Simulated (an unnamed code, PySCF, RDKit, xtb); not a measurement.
# CH3OSb: a search for the lowest isomer, part 2 of 2

Given the formula CH3OSb and nothing else, which arrangement of the atoms is the most stable in the gas at 600 K, and what are its properties?

xtb, the unnamed code and PySCF; isolated molecules. Earlier steps stand in the parts before.

## 11. c191a at CCSD(T)/def2-TZVPP

The input, input.yaml:

```yaml
crystal:
  periodic: [false, false, false]
  atoms:
    - symbol: C
      position_ang: [-1.774227, -1.864587, 0.527942]
    - symbol: O
      position_ang: [0.854823, -3.024354, 1.168741]
    - symbol: Sb
      position_ang: [-0.299711, -2.742563, -0.426356]
    - symbol: H
      position_ang: [-1.755438, -1.688928, 1.596848]
    - symbol: H
      position_ang: [-2.654908, -1.531731, -0.007378]
    - symbol: H
      position_ang: [1.678985, -3.463953, 0.933708]
basis:
  gaussian:
    orbitals: def2-TZVPP
correlation:
  method: ccsd_t
  frozen_orbitals: {Sb: 4, O: 1, C: 1, H: 0}
```

The run is started by

```console
dft run input.yaml --threads 2 --pin off --max-ram 4350MiB --events-out events.jsonl --progress --plain --runs-dir runs
```

What it wrote, shortened:

```text
Warning: RAYON_NUM_THREADS=2 ignored (pool sized by the plan → 2); use --threads N
Functional definition: HF
  name "HF"
[...]
1085 factors; integrals over basis functions are off by at most 1.1e-3 eV
[...]
mean field -9625.84908655 eV, -353.7434292958 hartree, gradient 1.7e-6 eV, S^2 0.000000; 0 other end points of the search recorded, 0 dependent functions left out; unrestricted orbitals would lower it
6 core orbitals not correlated: weight in the atoms' cores, before any rotation towards them, 1.000 or more for the frozen orbitals, at most 0.000 for the correlated occupied ones
reference -9625.84908655 eV, -353.7434292958 hartree; 14, 14 occupied and 134, 134 virtual orbitals, 1085 factors
second order -20.81781921 eV of doubles, -0.00000000 eV of singles
cycle   1  -20.08290055 eV  change    7.3e-1 eV  update   1.3e-1
[...]
cycle  10  -20.78916488 eV  change   -1.8e-5 eV  update   3.3e-5
perturbative correction -0.86558552 eV, -0.0318096813 hartree
Total energy: -9647.50383696 eV, -354.5392266952 hartree
```

Wall time 34 s (2 threads of Intel Xeon at 2.70GHz, shared host); peak memory 1.3 GiB.

For c459a, c191a, c874 the log finds that unrestricted Hartree-Fock orbitals lie lower, a sign to watch the closed-shell reference there.

## 12. Free energies and the winner

Energies in kcal/mol from c459a; G adds the thermal terms to the CCSD(T)/def2-TZVPP energy. The columns left of the relaxed level are at the tight-binding geometries.

```csv
label,SMILES,spin,GFN2-xTB,HF/STO-3G,r2SCAN-D4/def2-SVP,B3LYP-D4/def2-TZVP,HF/def2-TZVPP,MP2/def2-TZVPP,CCSD(T)/def2-TZVPP,G,share at equilibrium,T1
c459a,[CH2]=[Sb][OH],singlet,0.0,0.0,0.0,0.0,0.0,0.0,0.0,0.0,50.4 %,0.016
c191a,[CH2]=[Sb][OH],singlet,1.6,-1.3,0.0,0.4,0.6,0.3,0.1,0.1,47.7 %,0.016
c874,[CH3][Sb]=[O],singlet,-17.3,-2.9,8.1,3.5,11.4,1.8,4.9,3.9,1.9 %,0.024
```

Lowest found: c459a, `[CH2]=[Sb][OH]`, a singlet of point group Cs. Bond lengths: C1–Sb3 1.971 Å, O2–Sb3 1.981 Å, C1–H4 1.084 Å, C1–H5 1.084 Å, O2–H6 0.965 Å. Angles: C1–Sb3–O2 101.3°, Sb3–C1–H4 119.7°, Sb3–C1–H5 124.8°, Sb3–O2–H6 113.0°, H4–C1–H5 115.5°.

```xyz
6

C    -1.5984   -1.8727    0.5217
O     1.0888   -3.2654    0.9532
Sb   -0.2666   -2.2058    1.9359
H    -2.4908   -1.3002    0.7477
H    -1.5156   -2.2238   -0.5008
H     0.8574   -3.4093    0.0280
```

## 13. Density, orbitals and dipole (PBE0/def2-TZVPD)

The input, input.yaml:

```yaml
crystal:
  periodic: [false, false, false]
  atoms:
    - symbol: C
      position_ang: [-1.598351, -1.872682, 0.521740]
    - symbol: O
      position_ang: [1.088807, -3.265426, 0.953205]
    - symbol: Sb
      position_ang: [-0.266574, -2.205778, 1.935920]
    - symbol: H
      position_ang: [-2.490827, -1.300245, 0.747653]
    - symbol: H
      position_ang: [-1.515575, -2.223807, -0.500811]
    - symbol: H
      position_ang: [0.857368, -3.409296, 0.027962]
basis:
  gaussian:
    orbitals: def2-TZVPD
magnetization:
  spin_polarized: false
hamiltonian:
  xc: pbe0
output: {forces: true, orbitals: {seedname: orbitals}}
```

The run is started by

```console
dft run input.yaml --threads 2 --pin off --max-ram 4350MiB --events-out events.jsonl --progress --plain --runs-dir runs
```

What it wrote, shortened:

```text
Warning: RAYON_NUM_THREADS=2 ignored (pool sized by the plan → 2); use --threads N
Functional definition: PBE0
  name "PBE0"
[...]
994 factors; their error is unknown
[...]
mean field -9667.70168061 eV, -355.2814837588 hartree, gradient 2.6e-5 eV, S^2 0.000000; 0 other end points of the search recorded, 0 dependent functions left out
[...]
reference -9667.70171530 eV, -355.2814850338 hartree; 20, 20 occupied and 140, 140 virtual orbitals, 994 factors
Total energy: -9667.70171530 eV, -355.2814850338 hartree
Atom 0 at    -1.598351    -1.872682     0.521740 Å, force     0.268285    -0.068051     0.281715 eV/Å
Atom 1 at     1.088807    -3.265426     0.953205 Å, force    -0.201323     0.130208     0.054020 eV/Å
Atom 2 at    -0.266574    -2.205778     1.935920 Å, force    -0.047656    -0.110746    -0.462671 eV/Å
Atom 3 at    -2.490827    -1.300245     0.747653 Å, force    -0.040821     0.035713     0.042284 eV/Å
Atom 4 at    -1.515575    -2.223807    -0.500811 Å, force     0.027263    -0.029503    -0.047346 eV/Å
Atom 5 at     0.857368    -3.409296     0.027962 Å, force    -0.005748     0.042379     0.131998 eV/Å
Dipole moment:    -0.233250     0.122439    -0.032643 e Å
```

Run time: 2.8 s. Hardware: 2 threads of Intel Xeon at 2.70GHz, shared host.

## 14. Frequencies after a tight-binding relaxation (GFN2-xTB)

The input, start.xyz:

```xyz
6
c459a
C     -1.598351    -1.872682     0.521740
O      1.088807    -3.265426     0.953205
Sb    -0.266574    -2.205778     1.935920
H     -2.490827    -1.300245     0.747653
H     -1.515575    -2.223807    -0.500811
H      0.857368    -3.409296     0.027962
```

The run is started by

```console
xtb start.xyz --gfn 2 --ohess tight
```

What it wrote, shortened:

```text
* xtb version 6.7.1
[...]
          :  # basis functions                  21          :
[...]
          :  # electrons                        18          :
[...]
          :  Hamiltonian                  GFN2-xTB          :
[...]
          :  net charge                          0          :
          :  unpaired electrons                  0          :
[...]
   *** convergence criteria satisfied after 14 iterations ***
[...]
   *** GEOMETRY OPTIMIZATION CONVERGED AFTER 6 ITERATIONS ***
[...]
   *** convergence criteria satisfied after 3 iterations ***
[...]
         ::                     SUMMARY                     ::
         :::::::::::::::::::::::::::::::::::::::::::::::::::::
         :: total energy              -9.913605482101 Eh    ::
         :: gradient norm              0.000082594541 Eh/a0 ::
         :: HOMO-LUMO gap              2.221929767096 eV    ::
         ::.................................................::
         :: SCC energy                -9.986773866115 Eh    ::
         :: -> isotropic ES            0.047737483501 Eh    ::
         :: -> anisotropic ES         -0.000358249129 Eh    ::
         :: -> anisotropic XC          0.000692101986 Eh    ::
         :: -> dispersion             -0.002792352896 Eh    ::
         :: repulsion energy           0.073168384014 Eh    ::
         :: add. restraining           0.000000000000 Eh    ::
         :: total charge              -0.000000000000 e     ::
         :::::::::::::::::::::::::::::::::::::::::::::::::::::
[...]
         9        2.0000           -0.3508918              -9.5483 (HOMO)
        10                         -0.2692375              -7.3263 (LUMO)
[...]
     #   Z          covCN         q      C6AA      α(0)
     1   6 C        2.759    -0.207    33.471     9.474
     2   8 O        1.588    -0.526    23.503     6.542
     3  51 Sb       1.715     0.351   395.529    38.965
     4   1 H        0.928     0.038     2.471     2.458
     5   1 H        0.927     0.048     2.342     2.393
     6   1 H        0.830     0.296     0.729     1.339
[...]
          | TOTAL ENERGY               -9.913605482094 Eh   |
          | TOTAL ENTHALPY             -9.872656246233 Eh   |
          | TOTAL FREE ENERGY          -9.906707394497 Eh   |
          | GRADIENT NORM               0.000082456569 Eh/α |
[...]
```

## 15. Electronic excitations (TD-PBE0/def2-SVPD)

An in-house driver calls PySCF's response routines at TD-PBE0/def2-SVPD; it has no typed input.

What it wrote:

```text
coarse grid: 25808 points
cycle   1  E = -353.3451354368  dE = -2.393e+01  |g| = 2.713e+00  |ddm| = 1.143e+01
cycle   2  E = -350.7876315046  dE =  2.558e+00  |g| = 3.555e+00  |ddm| = 1.465e+01
cycle   3  E = -354.7513098925  dE = -3.964e+00  |g| = 9.751e-01  |ddm| = 1.220e+01
cycle   4  E = -354.7890417432  dE = -3.773e-02  |g| = 1.101e+00  |ddm| = 2.029e+00
cycle   5  E = -355.1112677985  dE = -3.222e-01  |g| = 2.728e-01  |ddm| = 9.180e-01
cycle   6  E = -355.1345643553  dE = -2.330e-02  |g| = 1.579e-01  |ddm| = 4.120e-01
cycle   7  E = -355.1394351642  dE = -4.871e-03  |g| = 2.669e-02  |ddm| = 1.367e-01
cycle   8  E = -355.1396285734  dE = -1.934e-04  |g| = 2.613e-03  |ddm| = 3.294e-02
cycle   9  E = -355.1396305472  dE = -1.974e-06  |g| = 7.245e-04  |ddm| = 5.413e-03
final grid: 52576 points
cycle  10  E = -355.1396497130  dE =  5.024e-07  |g| = 1.486e-03  |ddm| = 3.709e-03
cycle  11  E = -355.1396456937  dE =  4.019e-06  |g| = 3.837e-03  |ddm| = 5.719e-03
cycle  12  E = -355.1396504590  dE = -4.765e-06  |g| = 1.675e-04  |ddm| = 3.939e-03
cycle  13  E = -355.1396504660  dE = -6.977e-09  |g| = 4.658e-05  |ddm| = 2.601e-04
cycle  14  E = -355.1396504664  dE = -4.752e-10  |g| = 5.972e-06  |ddm| = 4.378e-05
converged SCF energy = -355.1396504664

Static polarisability (au): isotropic 59.626, principal 46.550 56.258 76.070

Singlet excitations
state   eV       nm        f      main configurations
  1   4.3779    283.2   0.14715   H->L 0.94
  2   4.4149    280.8   0.00022   H->L+1 0.99
  3   4.8683    254.7   0.02224   H-1->L 0.96
  4   5.8509    211.9   0.05604   H->L+2 0.94
  5   6.0615    204.5   0.01430   H-3->L 0.92
  6   6.2947    197.0   0.02562   H-2->L 0.90
  7   6.3466    195.4   0.06580   H-1->L+1 0.92
  8   6.4978    190.8   0.00187   H->L+3 0.96

Triplet excitations (Tamm-Dancoff, eV): 1.8816 3.8761 4.1138
```

The roots found:

```csv
excited state,energy (eV),strength
1,4.378,0.1472
2,4.415,0.0002
3,4.868,0.0222
4,5.851,0.0560
5,6.061,0.0143
6,6.295,0.0256
7,6.347,0.0658
8,6.498,0.0019
```

## 16. The cation at the same geometry (PBE0/def2-TZVPD)

input.yaml, as its differences from that of step 13:

```diff
@@ -16,8 +16,5 @@
 basis:
-  gaussian:
-    orbitals: def2-TZVPD
-magnetization:
-  spin_polarized: false
-hamiltonian:
-  xc: pbe0
-output: {forces: true, orbitals: {seedname: orbitals}}
+  gaussian: {orbitals: def2-TZVPD}
+total_charge: 1
+magnetization: {spin_polarized: true, initial_magnetization: 1}
+hamiltonian: {xc: {name: PBE0}}
```

The run is started by

```console
dft run input.yaml --threads 2 --pin off --max-ram 4350MiB --events-out events.jsonl --progress --plain --runs-dir runs
```

What it wrote:

```text
Warning: RAYON_NUM_THREADS=2 ignored (pool sized by the plan → 2); use --threads N
[... 2 set-up lines as earlier in the session ...]
  parameter a = 0.25
  parameter kappa = 0.804
  parameter beta = 0.06672455060314922
  exchange = (1 - a)*pbe_x(kappa = kappa, mu = beta*pi^2/3) + a*exact_x
  correlation = pbe_c(beta = beta)
994 factors; their error is unknown
mean field evaluation 1: about -9628.7717 eV, gradient 8.2e1 eV
mean field evaluation 2: about -9517.9517 eV, gradient 1.6e2 eV
mean field evaluation 4: about -9636.2369 eV, gradient 6.6e1 eV
mean field evaluation 8: about -9659.0256 eV, gradient 4.5e-1 eV
mean field evaluation 16: about -9659.1852 eV, gradient 2.0e-3 eV
mean field -9659.18518340 eV, -354.9685082589 hartree, gradient 2.1e-5 eV, S^2 0.757071; 0 other end points of the search recorded, 0 dependent functions left out
reference -9659.18521948 eV, -354.9685095850 hartree; 20, 19 occupied and 140, 141 virtual orbitals, 994 factors
Total energy: -9659.18521948 eV, -354.9685095850 hartree
```

It took 4.8 s on 2 threads of Intel Xeon at 2.70GHz, shared host.

Difference from the parent: 8.52 eV.

## 17. The anion at the same geometry (PBE0/def2-TZVPD)

The input, input.yaml:

```yaml
crystal:
  periodic: [false, false, false]
  atoms:
    - {symbol: C, position_ang: [-1.598351, -1.872682, 0.521740]}
    - {symbol: O, position_ang: [1.088807, -3.265426, 0.953205]}
    - {symbol: Sb, position_ang: [-0.266574, -2.205778, 1.935920]}
    - {symbol: H, position_ang: [-2.490827, -1.300245, 0.747653]}
    - {symbol: H, position_ang: [-1.515575, -2.223807, -0.500811]}
    - {symbol: H, position_ang: [0.857368, -3.409296, 0.027962]}
basis:
  gaussian:
    orbitals: def2-TZVPD
total_charge: -1
magnetization:
  spin_polarized: true
  initial_magnetization: 1
hamiltonian:
  xc: pbe0
scf:
  lower_state_search: "off"
```

The run is started by

```console
dft run input.yaml --threads 2 --pin off --max-ram 4350MiB --events-out events.jsonl --progress --plain --runs-dir runs
```

What it wrote, shortened:

```text
Warning: RAYON_NUM_THREADS=2 ignored (pool sized by the plan → 2); use --threads N
[... 2 set-up lines as earlier in the session ...]
[...]
994 factors; their error is unknown
[...]
mean field -9667.93522057 eV, -355.2900661940 hartree, gradient 8.6e-6 eV, S^2 0.758846; 0 other end points of the search recorded, 0 dependent functions left out
reference -9667.93525293 eV, -355.2900673834 hartree; 21, 20 occupied and 139, 140 virtual orbitals, 994 factors
Total energy: -9667.93525293 eV, -355.2900673834 hartree
Checks for a lower state left out: stability, starts, cluster_reference, orbital_swaps, neighbouring_geometries, increment
```

It took 2.8 s on 2 threads of Intel Xeon at 2.70GHz, shared host.

Parent less the species with the added electron: 0.23 eV.

## 18. The triplet at the same geometry (PBE0/def2-TZVPD)

input.yaml, as its differences from that of step 17:

```diff
@@ -12,9 +12,6 @@
     orbitals: def2-TZVPD
-total_charge: -1
 magnetization:
   spin_polarized: true
-  initial_magnetization: 1
+  initial_magnetization: 2
 hamiltonian:
   xc: pbe0
-scf:
-  lower_state_search: "off"
```

The run is started by

```console
dft run input.yaml --threads 2 --pin off --max-ram 4350MiB --events-out events.jsonl --progress --plain --runs-dir runs
```

What it wrote, shortened:

```text
Warning: RAYON_NUM_THREADS=2 ignored (pool sized by the plan → 2); use --threads N
[... 7 set-up lines as earlier in the session ...]
994 factors; their error is unknown
mean field evaluation 1: about -9650.0168 eV, gradient 5.6e1 eV
mean field evaluation 2: about -9602.4675 eV, gradient 1.1e2 eV
mean field evaluation 4: about -9664.5931 eV, gradient 1.7e1 eV
mean field evaluation 8: about -9665.7431 eV, gradient 1.2e-1 eV
mean field evaluation 16: about -9665.9060 eV, gradient 4.1e-3 eV
mean field -9665.90595507 eV, -355.2154920623 hartree, gradient 1.4e-5 eV, S^2 2.010223; 0 other end points of the search recorded, 0 dependent functions left out
reference -9665.90599039 eV, -355.2154933606 hartree; 21, 19 occupied and 139, 141 virtual orbitals, 994 factors
Total energy: -9665.90599039 eV, -355.2154933606 hartree
```

Wall time 4.2 s (2 threads of Intel Xeon at 2.70GHz, shared host).

It lies 1.80 eV above the singlet.

## 19. Stability of the closed-shell solution (PBE0/def2-SVP)

The input, run.py:

```python
# [CH2]=[Sb][OH]
from pyscf import gto, dft

molecule = gto.Mole()
molecule.atom = [
    ('C', (-1.598351, -1.872682, 0.521740)),
    ('O', (1.088807, -3.265426, 0.953205)),
    ('Sb', (-0.266574, -2.205778, 1.935920)),
    ('H', (-2.490827, -1.300245, 0.747653)),
    ('H', (-1.515575, -2.223807, -0.500811)),
    ('H', (0.857368, -3.409296, 0.027962)),
]
molecule.charge = 0
molecule.max_memory = 3100
molecule.basis = 'def2-svp'
molecule.verbose = 3
molecule.ecp = {'Sb': 'def2-svp'}
molecule.build()

mf = dft.RKS(molecule, xc='pbe0')
mf = mf.density_fit(auxbasis='def2-universal-jkfit')
mf.max_cycle = 100
mf.grids.level = 3
mf.kernel()
if not mf.converged:
    mf = mf.newton().run(mf.mo_coeff, mf.mo_occ)

energy = mf.e_tot
print('Final energy', energy)
mo_i, mo_e, stable_i, stable_e = mf.stability(internal=True, external=True, return_status=True)
print('stable: internal', stable_i, 'external', stable_e)
```

The run is started by

```console
OMP_NUM_THREADS=2 python run.py
```

What it wrote:

```text
converged SCF energy = -355.121898201703
Final energy -355.1218982017031
<class 'pyscf.df.df_jk.DFRKS'> wavefunction is stable in the internal stability analysis
<class 'pyscf.df.df_jk.DFRKS'> wavefunction is stable in the real -> complex stability analysis
<class 'pyscf.df.df_jk.DFRKS'> wavefunction is stable in the RHF/RKS -> UHF/UKS stability analysis
stable: internal True external True
```

## 20. Summary of results

What follows sums up all 2 parts.

```
                                                     quantity                                                                                value
                                       lowest structure found                                                          [CH2]=[Sb][OH], singlet, Cs
                                                next finalist                                    [CH2]=[Sb][OH], singlet, 0.1 kcal/mol higher in G
                    share at equilibrium, among the finalists                                                                               50.4 %
                                                       funnel  25 starts, 20 minima at GFN2-xTB, 11 screening runs, 1 rescued, 6 relaxed, 3 ranked
harmonic wavenumbers, lowest and highest (B3LYP-D4/def2-TZVP)                                                                    217 and 3803 cm⁻¹
                          rotational constants, same geometry                                                          0.3858, 0.2214, 0.1407 cm⁻¹
                              dipole moment (PBE0/def2-TZVPD)                                                                               1.27 D
                                HOMO energy (PBE0/def2-TZVPD)                                                                             -6.58 eV
                                LUMO energy (PBE0/def2-TZVPD)                                                                             -2.06 eV
                              HOMO–LUMO gap (PBE0/def2-TZVPD)                                                                              4.52 eV
                        lowest excitation (TD-PBE0/def2-SVPD)                                                                  4.38 eV (f = 0.147)
          lowest triplet excitation, same level, Tamm-Dancoff                                                                              1.88 eV
                                   vertical ionisation energy                                                                              8.52 eV
                                   vertical electron affinity                                                                              0.23 eV
                                vertical triplet less singlet                                                                             +1.80 eV
```

**Reading.** The lowest structure found is `[CH2]=[Sb][OH]`. The next finalist is drawn with the same bonds. At 0.1 kcal/mol the two aren't resolved. r2SCAN-D4/def2-SVP, B3LYP-D4/def2-TZVP, HF/def2-TZVPP and MP2/def2-TZVPP already put its bonding pattern lowest among the structures in one piece; GFN2-xTB favours the singlet [CH3][O][Sb] ‡ (c239a, not a finalist); HF/STO-3G favours the singlet [CH2]1[O][SbH]1 (c632a, not a finalist). A large T1 diagnostic among the finalists warns that one reference determinant may not suffice. It concerns: the finalist [CH3][Sb]=[O] (singlet). Spin-orbit coupling, which matters for elements this heavy, is left out. The search is not exhaustive (a finite list of starts, one conformer a finalist), so a lower isomer can't be ruled out. Patterns outside the rules of the enumeration were met only by chance. The lowest isomer need not be the one that is made and kept in a bottle, which depends on barriers.

‡ marks the bonded skeleton alone, with all bonds drawn single: no Lewis structure was assigned that passes a check against the bond lengths.
